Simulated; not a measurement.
# SnPHO3: the cost of one run

Method: DFT PBEsol, plane waves, PAW, scalar-relativistic, no spin polarisation.

## Step 1: The structure to begin with

The cell holds 12 atoms (H2O6P2Sn2): a = 6.104 Å, b = 7.378 Å, c = 4.803 Å, α = 75.52°, β = 100.67°, γ = 70.04°.

Structure file:

```
Sn P O H
1.0
     4.58325    0.04296    4.03062
     3.48141   -6.50443   -0.07618
     2.44902   -0.00316   -4.13165
Sn P O H
2 2 6 2
Direct
  0.76108 0.27140 0.82758
  0.02781 0.73431 0.59725
  0.35959 0.28236 0.25652
  0.63965 0.71910 0.03421
  0.59661 0.16225 0.18026
  0.75844 0.84031 0.84257
  0.15190 0.43242 0.96701
  0.58509 0.55989 0.90672
  0.40713 0.38922 0.48572
  0.78458 0.61829 0.37262
  0.27228 0.14485 0.37538
  0.41269 0.85626 0.02212
```

## Step 2: Dynamics

File input.yaml:

```yaml
crystal:
  lattice:
    - [4.58324705, 0.04295972, 4.03062432]
    - [3.4814088, -6.50442851, -0.07617716]
    - [2.44902005, -0.00315996, -4.13165122]
  atoms:
    - { symbol: Sn, position: [0.76108, 0.271397, 0.827578] }
    - { symbol: Sn, position: [0.02781, 0.734313, 0.597248] }
    - { symbol: P, position: [0.35959, 0.282365, 0.256524] }
    - { symbol: P, position: [0.639645, 0.719104, 0.034212] }
    - { symbol: O, position: [0.596605, 0.162249, 0.180261] }
    - { symbol: O, position: [0.758436, 0.840314, 0.842568] }
    - { symbol: O, position: [0.151899, 0.432421, 0.967009] }
    - { symbol: O, position: [0.585086, 0.559891, 0.906718] }
    - { symbol: O, position: [0.407132, 0.389222, 0.485715] }
    - { symbol: O, position: [0.784581, 0.618287, 0.372625] }
    - { symbol: H, position: [0.272284, 0.144851, 0.375383] }
    - { symbol: H, position: [0.412692, 0.856262, 0.022124] }
kpoints:
  mp_grid: { grid: [3, 2, 3] }
magnetization:
  spin_polarized: false
scf:
  occupations: { method: fermi_dirac, width: 0.1 }
hamiltonian:
  pseudopotentials: { kind: paw }
  xc: pbesol
basis:
  ecutwfc: 420
md:
  timestep: 0.5
  n_steps: 40
  ensemble: nve
  temperature: 300.0
  initial_velocities: maxwell_boltzmann
  seed: 330565
```

Run with:

```sh
> dft run input.yaml --threads 2 --pin off --max-ram 2560MiB --backend cpu --events-out ev --progress --plain --runs-dir out
```

**Question.** How long does this run take on 2 threads of Intel Xeon at 2.80GHz (Skylake/Cascade Lake), shared host, and how much memory does it need?

About 1.7 min, with a peak of 0.55 GiB.
